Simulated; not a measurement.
# SrFeTe2: a trial structure relaxed

The task: take a trial cell of SrFeTe2 to zero force and stress.

Computed with an electronic-structure code (DFT PBE, scalar-relativistic, plane waves, PAW, unless a step's input says otherwise).

**1. The structure to begin with**

It takes space group I4/mmm (No. 139, tetragonal). Conventional cell: a = 6.199 Å, b = 6.199 Å, c = 6.027 Å, α = 90.00°, β = 90.00°, γ = 90.00°. Sr (site symmetry 4/mmm) is surrounded by 2 Fe at 3.01 Å and 4 Te at 3.10 Å. Fe (site symmetry 4/mmm) is surrounded by 2 Sr at 3.01 Å and 4 Te at 3.10 Å. Te (site symmetry mmm) is surrounded by 2 Te at 3.01 Å and 2 Sr at 3.10 Å and 2 Fe at 3.10 Å.

Structure file:

```cif
data_structure
_symmetry_space_group_name_H-M 'P 1'
_symmetry_Int_Tables_number 1
_cell_length_a 5.3194
_cell_length_b 5.3194
_cell_length_c 5.3194
_cell_angle_alpha 108.718
_cell_angle_beta 108.718
_cell_angle_gamma 110.989
_cell_volume 115.81
loop_
_atom_site_label
_atom_site_type_symbol
_atom_site_fract_x
_atom_site_fract_y
_atom_site_fract_z
_atom_site_occupancy
Sr1 Sr 0.00000 0.00000 0.00000 1
Fe1 Fe 0.50000 0.50000 0.00000 1
Te1 Te 0.50000 0.00000 0.50000 1
Te2 Te 0.00000 0.50000 0.50000 1
```

Recipe of the guess: random cell by space group and Wyckoff sites (I4/mmm, No. 139). Lengths come from tabulated atomic sizes and are only a guess.

**2. A first look at the guess**

input.yaml

```yaml
crystal:
  lattice:
    - [-3.09966314, 3.09966314, 3.01338918]
    - [3.09966314, -3.09966314, 3.01338918]
    - [3.09966314, 3.09966314, -3.01338918]
  atoms:
    - { symbol: Sr, position: [0.0, 0.0, 0.0] }
    - { symbol: Fe, position: [0.5, 0.5, 0.0], spin: 4.0 }
    - { symbol: Te, position: [0.5, 0.0, 0.5] }
    - { symbol: Te, position: [0.0, 0.5, 0.5] }
basis:
  ecutwfc: 420
kpoints:
  mp_grid: { grid: [4, 4, 4] }
hamiltonian:
  xc: pbe
scf:
  occupations: { method: gaussian, width: 0.1 }
  lower_state_search: "off"
output:
  forces: true
  stress: true
  eigenvalues: true
  populations: true
magnetization:
  spin_polarized: true
```

On the command line:

```
$ dft run input.yaml --threads 1 --pin off --max-ram 2560MiB --backend cpu --events-out ev --progress --plain --runs-dir out
```

What it wrote, cut to the lines that bear on the results:

```text
[...]
SCF converged after 15 iterations
Magnetization: 2.8561 μB (30.4281 up, 27.5719 down)
Absolute magnetization: 3.2970 μB (∫|ρ↑−ρ↓|, with the PAW one-centre terms)
Spin contamination: 0.1976 ħ² per cell (⟨S²⟩ above its minimum at these occupations)
Per-site moments (μB) at R_I (Å): [(-0.0517248289519486, 1.2430230367500001), (2.933853637070237, 1.2430230367500001), (0.017012092665311947, 1.2430230367500001), (0.017012092665311954, 1.2430230367500001)]
Free energy (F): -21984.425276 eV
[...]
E sigma→0 (E₀):  -21984.410144 eV
Entropy (-TS):   -0.030265 eV (-7.566 meV/atom)
Fermi energy:    9.712222 eV
[...]
--- Forces (eV/Å), atoms counted from 1 ---
  atom   1  Sr    -0.00000000     0.00000000     0.00000000
  atom   2  Fe    -0.00000000     0.00000000     0.00000000
  atom   3  Te     0.00000000     0.00000000    -0.00000000
  atom   4  Te     0.00000000     0.00000000    -0.00000000
[...]
--- Stress (GPa, compression-positive) ---
        1.757645       0.000000      -0.000000
        0.000000       1.757645       0.000000
       -0.000000      -0.000000       7.029169
  P = ⅓ Tr σ = 3.5148 GPa (35.148 kbar)
--- Band table (eV; the first three rows and the last of 26) ---
[...]
--- Löwdin populations: 4 sites ---
  site symbol       q [e]    m [muB]
     0     Sr      8.4928    -0.0424
     1     Fe     15.7717     2.9718
     2     Te     16.5755     0.0242
     3     Te     16.5755     0.0242
  spilling = 0.010076 (of n_electrons = 58.000000)
```

Wall time 9 s (1 thread of Arm Neoverse V2, shared host); peak memory 0.43 GiB.

Site by site:

```csv
atom,moment in the atom's sphere (μB),Löwdin electrons
Sr1,-0.05,8.49
Fe2,2.93,15.77
Te3,0.02,16.58
Te4,0.02,16.58
```

The Löwdin counts miss 0.58 of the 58 electrons, which the atomic orbitals do not span, so they are no charges.

From the probe: pressure 3.5 GPa, largest force 0.00 eV/Å, gap on this mesh none (metal). A cheap, loose relaxation comes first.

**3. A loose first relaxation**

Edit input.yaml of step 2 so:

```diff
@@ -26 +26,6 @@
   spin_polarized: true
+relax:
+  adjacent_minimum: "off"
+  f_tol: 0.04
+  max_steps: 70
+  cell: { stress_tol: 0.4 }
```

On the command line:

```
$ dft run input.yaml --threads 1 --pin off --max-ram 2560MiB --backend cpu --events-out ev --progress --plain --runs-dir out
```

What it wrote:

```text
Warning: RAYON_NUM_THREADS=1 ignored (pool sized by the plan → 1); use --threads N
Engine: dft, aarch64-unknown-linux-gnu
Pseudopotentials: kind: paw
Pseudopotential: Sr, paw, valence charge 10, recommended cutoff 420 eV (normal), Sr.paw
Pseudopotential: Fe, paw, valence charge 16, recommended cutoff 420 eV (normal), Fe.paw
Pseudopotential: Te, paw, valence charge 16, recommended cutoff 420 eV (normal), Te.paw
Functional definition: PBE
  parameter kappa = 0.804
  parameter beta = 0.06672455060314922
  exchange = pbe_x(kappa = kappa, mu = beta*pi^2/3)
  correlation = pbe_c(beta = beta)
Crystal: 4 atoms, lattice volume = 115.810 Å³
Basis set: ecut = 420 eV, 2251 PW (Γ), exchange–correlation on 72×72×72 points (8 copies of the dense FFT grid, shifted against one another)
Bands: 38, of which v1, the nominal top of the filled ones, is band 29 counted from 1 (28 counted from 0)
Symmetry: 16 space group operations
Space group: I4/mmm (ITA 139), of the structure as read, at distance tolerance 4.9e-5 Å
Magnetic group: BNS 139.531 (UNI 1191), of the structure as read, at distance tolerance 4.9e-5 Å
k-points: 13 of 64
Non-local potential: Sr, projectors of the file, l = 0: 3, l = 1: 2, l = 2: 2
Non-local potential: Fe, projectors of the file, l = 0: 3, l = 1: 2, l = 2: 3, l = 3: 1
Non-local potential: Te, projectors of the file, l = 0: 2, l = 1: 2, l = 2: 2, l = 3: 2
PAW form: soft (Blöchl's): semilocal exchange-correlation on the pseudo side does not see the compensation charge
PAW one-centre angular grid: Sr, 110 points (default); XC on 64 Gauss nodes
PAW one-centre angular grid: Fe, 590 points (default); XC on 64 Gauss nodes
PAW one-centre angular grid: Te, 590 points (default); XC on 64 Gauss nodes
Initial density: superposition of atomic densities (chi_scale 0.1, normalization cell, long waves kept (reshape's long-wave potential 0.00 eV rms))
Starting moments: Σ|m| = 4 μB on 1 of 4 sites
Initial wavefunctions: pseudopotential atomic-orbital guess
Functional: x = pbe(κ = 0.804, μ = 0.2195149727645171), c = pbe(β = 0.06672455060314922)
SCF iter   1: F=—  HF=-21985.103753 eV  |F-HF|=—  |Δ(HF+E_count)|=         —  Δρ=3.25e-2 (↑2.65e-2 ↓3.25e-2)  dr2=2.58e0  dr2_m=5.70e-1  M=3.268 μB ∫|m|=3.586 μB  β_m=0.30  ethr=3.10e-3  ⟨swp⟩=9.5  Hψ=5053  notcnv=0
preconditioner: auto → Kerker (q_TF=auto, 2.431 Å⁻¹)  [metal: Δε(μ)=0.038 eV  Ē_g=6.573 eV  σ=0.100 eV  W_gap=0.21  n_scr=18 (ndim 8)  ℏωp=16.2 eV  f_vac=0.000  D(μ)=5.09/eV (n_scr^D=42)]
spin=Collinear: Kerker preconditioning applied to the charge; magnetization (m = ρ↑ − ρ↓) channel mixes plain (no charge-response kernel on spin).
SCF iter   2: F=—  HF=-21984.795377 eV  |F-HF|=—  |Δ(HF+E_count)|=   3.08e-1  Δρ=2.84e-2 (↑2.43e-2 ↓2.84e-2)  dr2=1.65e0  dr2_m=5.31e-1  M=3.240 μB ∫|m|=3.586 μB  β_m=0.30  ethr=3.10e-3  ⟨swp⟩=2.4  Hψ=1335  notcnv=0  defer=34
Mixer restart at iter 2: flushing history
spin-set hold released at iteration 2 (the charge has settled, or the pull on large starting moments outlasts its swing): the magnetisation degrees of freedom join the quasi-Newton model from the next iteration; the mixer history was flushed
SCF iter   3: F=—  HF=-21984.652980 eV  |F-HF|=—  |Δ(HF+E_count)|=   1.42e-1  Δρ=2.47e-2 (↑1.83e-2 ↓2.47e-2)  dr2=1.05e0  dr2_m=3.76e-1  M=3.141 μB ∫|m|=3.503 μB  β_m=0.53  ethr=2.85e-3  ⟨swp⟩=2.1  Hψ=1081  notcnv=0  defer=34
SCF iter   4: F=—  HF=-21984.583972 eV  |F-HF|=—  |Δ(HF+E_count)|=   6.90e-2  Δρ=2.91e-2 (↑1.27e-2 ↓2.91e-2)  dr2=1.84e0  dr2_m=8.90e-2  M=3.355 μB ∫|m|=3.732 μB  β_m=0.43  ethr=1.81e-3  ⟨swp⟩=3.2  Hψ=2173  notcnv=0  defer=51
SCF iter   5: F=—  HF=-21984.404644 eV  |F-HF|=—  |Δ(HF+E_count)|=   1.79e-1  Δρ=5.32e-3 (↑2.47e-3 ↓5.32e-3)  dr2=6.11e-2  dr2_m=5.68e-3  M=2.946 μB ∫|m|=3.341 μB  β_m=0.64  ethr=1.81e-3  ⟨swp⟩=2.2  Hψ=1492  notcnv=0  defer=52
SCF iter   6: F=—  HF=-21984.402832 eV  |F-HF|=—  |Δ(HF+E_count)|=   1.81e-3  Δρ=3.59e-3 (↑1.19e-3 ↓3.59e-3)  dr2=1.62e-2  dr2_m=3.26e-3  M=3.041 μB ∫|m|=3.398 μB  β_m=0.82  ethr=1.05e-4  ⟨swp⟩=2.0  Hψ=1085  notcnv=0  defer=52
SCF iter   7: F=—  HF=-21984.411899 eV  |F-HF|=—  |Δ(HF+E_count)|=   9.07e-3  Δρ=2.85e-3 (↑8.19e-4 ↓2.85e-3)  dr2=5.82e-3  dr2_m=1.96e-3  M=3.030 μB ∫|m|=3.381 μB  β_m=0.91  ethr=2.80e-5  ⟨swp⟩=2.0  Hψ=1041  notcnv=0  defer=52
SCF iter   8: F=—  HF=-21984.426042 eV  |F-HF|=—  |Δ(HF+E_count)|=   1.41e-2  Δρ=6.28e-3 (↑9.96e-4 ↓6.28e-3)  dr2=4.10e-2  dr2_m=1.15e-2  M=2.838 μB ∫|m|=3.264 μB  β_m=0.81  ethr=1.00e-5  ⟨swp⟩=2.0  Hψ=1841  notcnv=0  defer=52  recentre
SCF iter   9: F=—  HF=-21984.423276 eV  |F-HF|=—  |Δ(HF+E_count)|=   2.77e-3  Δρ=1.74e-3 (↑7.94e-4 ↓1.74e-3)  dr2=1.02e-3  dr2_m=1.38e-3  M=2.894 μB ∫|m|=3.311 μB  β_m=0.80  ethr=1.00e-5  ⟨swp⟩=2.0  Hψ=1536  notcnv=0  defer=52
SCF iter  10: F=—  HF=-21984.425105 eV  |F-HF|=—  |Δ(HF+E_count)|=   1.83e-3  Δρ=1.82e-3 (↑3.24e-4 ↓1.82e-3)  dr2=2.54e-3  dr2_m=1.02e-3  M=2.847 μB ∫|m|=3.297 μB  β_m=0.90  ethr=1.76e-6  ⟨swp⟩=2.1  Hψ=1761  notcnv=0  defer=52
SCF iter  11: F=—  HF=-21984.425223 eV  |F-HF|=—  |Δ(HF+E_count)|=   1.18e-4  Δρ=4.15e-4 (↑5.84e-5 ↓4.15e-4)  dr2=1.04e-4  dr2_m=4.86e-5  M=2.864 μB ∫|m|=3.298 μB  β_m=0.88  ethr=1.76e-6  ⟨swp⟩=2.0  Hψ=1760  notcnv=0  defer=53
SCF iter  12: F=—  HF=-21984.425281 eV  |F-HF|=—  |Δ(HF+E_count)|=   5.77e-5  Δρ=4.11e-4 (↑6.35e-5 ↓4.11e-4)  dr2=1.96e-4  dr2_m=4.49e-5  M=2.854 μB ∫|m|=3.293 μB  β_m=0.83  ethr=1.80e-7  ⟨swp⟩=2.0  Hψ=1651  notcnv=0  defer=53
SCF iter  13: F=—  HF=-21984.425279 eV  |F-HF|=—  |Δ(HF+E_count)|=   1.84e-6  Δρ=1.29e-5 (↑6.48e-6 ↓1.29e-5)  dr2=3.58e-7  dr2_m=2.76e-8  M=2.855 μB ∫|m|=3.296 μB  β_m=0.87  ethr=1.80e-7  ⟨swp⟩=2.0  Hψ=1068  notcnv=0  defer=53
SCF iter  14: F=—  HF=-21984.425276 eV  |F-HF|=—  |Δ(HF+E_count)|=   2.54e-6  Δρ=8.06e-6 (↑2.88e-6 ↓8.06e-6)  dr2=1.37e-7  dr2_m=1.15e-8  M=2.856 μB ∫|m|=3.296 μB  β_m=0.86  ethr=1.72e-10  ⟨swp⟩=13.3  Hψ=5125  notcnv=0
SCF iter  15: F=-21984.425276 eV  HF=-21984.425276 eV  |F-HF|=8.50e-8  |Δ(HF+E_count)|=   1.17e-8  Δρ=7.26e-6 (↑1.86e-6 ↓7.26e-6)  dr2=9.61e-8  dr2_m=1.03e-8  M=2.856 μB ∫|m|=3.296 μB  ethr=1.72e-10  ⟨swp⟩=3.5  Hψ=2627  notcnv=0
SCF 1 converged in 15 iterations: F = -21984.425276 eV  dr2 = 9.61e-8
relax step   1: F+E_penalty+E_count = -21984.42527612 eV  Δ(F+E_penalty+E_count) = +0.000e0 eV  max|allowed force component| = 2.052e-29 eV/Å  Δτ_max = 0.0000 Å  P = +3.515 GPa  Ω = 115.810 Å³  (15 SCF iters, dr2 threshold 1.00e-7 eV, accepted)
[... 23 lines left out ...]
relax step   2: F+E_penalty+E_count = -21984.57635256 eV  Δ(F+E_penalty+E_count) = -1.511e-1 eV  max|allowed force component| = 2.105e-29 eV/Å  Δτ_max = 0.0000 Å  P = +0.553 GPa  Ω = 124.638 Å³  energy of the carried Pulay correction = -1.338e-3 eV  (12 SCF iters, dr2 threshold 4.00e-7 eV, accepted)
[... 13 lines left out ...]
relax step   3: F+E_penalty+E_count = -21984.58092962 eV  Δ(F+E_penalty+E_count) = -4.577e-3 eV  max|allowed force component| = 7.484e-29 eV/Å  Δτ_max = 0.0000 Å  P = +0.077 GPa  Ω = 126.428 Å³  energy of the carried Pulay correction = -1.596e-3 eV  (8 SCF iters, dr2 threshold 4.00e-7 eV, accepted)
[... 15 lines left out ...]
relax step   4: F+E_penalty+E_count = -21984.58305444 eV  Δ(F+E_penalty+E_count) = -2.125e-3 eV  max|allowed force component| = 7.588e-29 eV/Å  Δτ_max = 0.0000 Å  P = +0.095 GPa  Ω = 126.428 Å³  stress off target by 3.60e-1 GPa  SCF on the basis re-selected at this cell (its energy is not comparable with the rows above)  (9 SCF iters)
basis re-selected at this cell: Δ(F+E_penalty+E_count) = -2.125e-3 eV, ΔP = +0.018 GPa vs the last step (what re-selecting the basis moved, of the pressure what is left beyond the Pulay correction that the steps carried, after the strain that the cell walked since its last selection, with what the two solves' SCF thresholds leave and, on support functions, any second-order correction that the steps lacked; it is no measure of the basis error at this ecutwfc). The dense FFT grid was sized anew with the basis: this SCF ran on 40×40×40 points, the steps before it on 36×36×36, so part of this shift can come from that change (see relax.cell in the input reference). This SCF's stress stands 3.60e-1 GPa from its target on what of the cell is left free (relax.cell.stress_tol is 4.00e-1 GPa) and its largest allowed force component is 7.59e-29 eV/Å (relax.f_tol is 4.00e-2 eV/Å): within both
SCF converged after 9 iterations
Magnetization: 3.0696 μB (30.5348 up, 27.4652 down)
Absolute magnetization: 3.4263 μB (∫|ρ↑−ρ↓|, with the PAW one-centre terms)
Spin contamination: 0.1822 ħ² per cell (⟨S²⟩ above its minimum at these occupations)
Per-site moments (μB) at R_I (Å): [(-0.044254600608492144, 1.2992743223072947), (3.116371456063028, 1.2992743223072947), (0.018826210969898838, 1.2992743223072947), (0.018826210969898942, 1.2992743223072947)]
Free energy (F): -21984.583054 eV
Harris-Foulkes:  -21984.583054 eV  (|F-HF|=4.37e-11)
Internal energy: -21984.550714 eV  (E = F + TS)
E sigma→0 (E₀):  -21984.566884 eV
Entropy (-TS):   -0.032340 eV (-8.085 meV/atom)
Fermi energy:    8.628407 eV
--- Per-component energies (eV) ---
  E_band       = -997.122410
  E_kinetic    = 950.855756
  E_local      = -6457.790336  (includes V_loc(G=0)·N_el)
  E_nonlocal   = -187.152623
  E_hartree    = 3162.762685
  E_xc         = -535.300375
  E_vxc        = -515.985301  (∫ρ·V_xc dr)
  E_paw        = -13393.457322  (= ΣΔE_a)
  E_vpaw       = -1112.577303  (= ΣTr[D̂ρ^β])
  E_aug_tail   = 0.000524  (compensation charges beyond the density's cutoff)
  E_ewald      = -5524.469023
  E_smearing   = -0.032340  (= −TS)
  E_closure    = 0.000000  (closes the sum)
  Σ components = -21984.583054   (vs F -21984.583054, Δ=0.00e0)
--- Forces (eV/Å), atoms counted from 1 ---
  atom   1  Sr    -0.00000000     0.00000000     0.00000000
  atom   2  Fe    -0.00000000     0.00000000     0.00000000
  atom   3  Te     0.00000000     0.00000000    -0.00000000
  atom   4  Te     0.00000000     0.00000000    -0.00000000
  max |Σ_I F_I| component: 1.00e-28 eV/Å
--- Stress (GPa, compression-positive) ---
       -0.037829       0.000000      -0.000000
        0.000000      -0.037829      -0.000000
       -0.000000      -0.000000       0.359880
  P = ⅓ Tr σ = 0.0947 GPa (0.947 kbar)
--- Band table (eV; the first three rows and the last of 26) ---
  k-point 0 ↑: bands = ["-80.0533", "-46.4771", "-46.4771", "-45.4388", "-28.4658", "-28.4102", "-28.4102", "-28.4029", "-28.3434", "-28.3434", "-28.2400", "-28.2360", "-28.2354", "-28.2326", "-26.8404", "-8.9354", "-8.9354", "-8.9152", "-3.6202", "-1.3960", "4.1468", "5.4689", "5.6979", "6.0283", "6.0283", "6.0375", "6.2860", "6.2860", "6.7371", "6.7371", "7.1894", "10.2474", "10.4223", "10.4223", "10.8415", "12.1890", "12.2193", "12.6675"]
[... 3 lines left out ...]
--- Relaxed structure (3 steps of the walk, 3 accepted, 1 SCFs on fresh bases) ---
  F+E_penalty+E_count = -21984.58305444 eV   max|allowed force component| = 7.588e-29 eV/Å   (the final SCF, on the basis selected at the relaxed cell)
  cell:  # Å, volume = 126.4283 Å³
    - [-3.1497559328661686, 3.1497559328661686, 3.1858871203994363]
    - [3.1497559328661686, -3.1497559328661686, 3.1858871203994363]
    - [3.1497559328661686, 3.1497559328661686, -3.1858871203994363]
  atoms:
    - { symbol: Sr, position: [3.8263920545753736e-36, -3.0149700970660686e-36, -8.17626208366904e-36] }
    - { symbol: Fe, position: [0.49999999999999994, 0.49999999999999994, -6.751294329523102e-36] }
    - { symbol: Te, position: [0.5, 1.3200237339140028e-35, 0.5] }
    - { symbol: Te, position: [1.1836491840010463e-35, 0.5, 0.5] }
--- Löwdin populations: 4 sites ---
  site symbol       q [e]    m [muB]
     0     Sr      8.5140    -0.0369
     1     Fe     15.7257     3.1463
     2     Te     16.6217     0.0271
     3     Te     16.6217     0.0271
  spilling = 0.008911 (of n_electrons = 58.000000)
```

Wall time 29 s (1 thread of Arm Neoverse V2, shared host); peak memory 0.47 GiB.

Step by step:

| step | E - E(step 1) (eV/cell) | largest force component (eV/Å) | pressure (GPa) | volume (Å³) |
| --- | --- | --- | --- | --- |
| 1 | 0.0000 | 0.0000 | 3.51 | 115.81 |
| 2 | -0.1511 | 0.0000 | 0.55 | 124.64 |
| 3 | -0.1557 | 0.0000 | 0.08 | 126.43 |
| 4 | -0.1578 | 0.0000 | 0.09 | 126.43 |

Step 1 is the start. Step 4 repeats the geometry before it on a plane-wave basis chosen anew for that cell, so its energy need not be comparable with the rows above.

Lengths and angles in the start's conventional setting:

|  | before | after | change |
| --- | --- | --- | --- |
| a (Å) | 6.199 | 6.300 | +1.6 % |
| b (Å) | 6.199 | 6.300 | +1.6 % |
| c (Å) | 6.027 | 6.372 | +5.7 % |
| volume (Å³/atom) | 28.95 | 31.61 | +9.2 % |
| shortest distance (Å) | 3.013 | 3.150 | +4.5 % |
| space group (0.01 Å) | I4/mmm | I4/mmm | same |

The run keeps the 16 symmetry operations of the start, so it could not have lowered the symmetry.

Site by site:

```csv
atom,moment in the atom's sphere (μB),Löwdin electrons
Sr1,-0.04,8.51
Fe2,3.12,15.73
Te3,0.02,16.62
Te4,0.02,16.62
```

The Löwdin counts miss 0.52 of the 58 electrons, which the atomic orbitals do not span, so they are no charges.

(Part 1 of 2 ends here.)
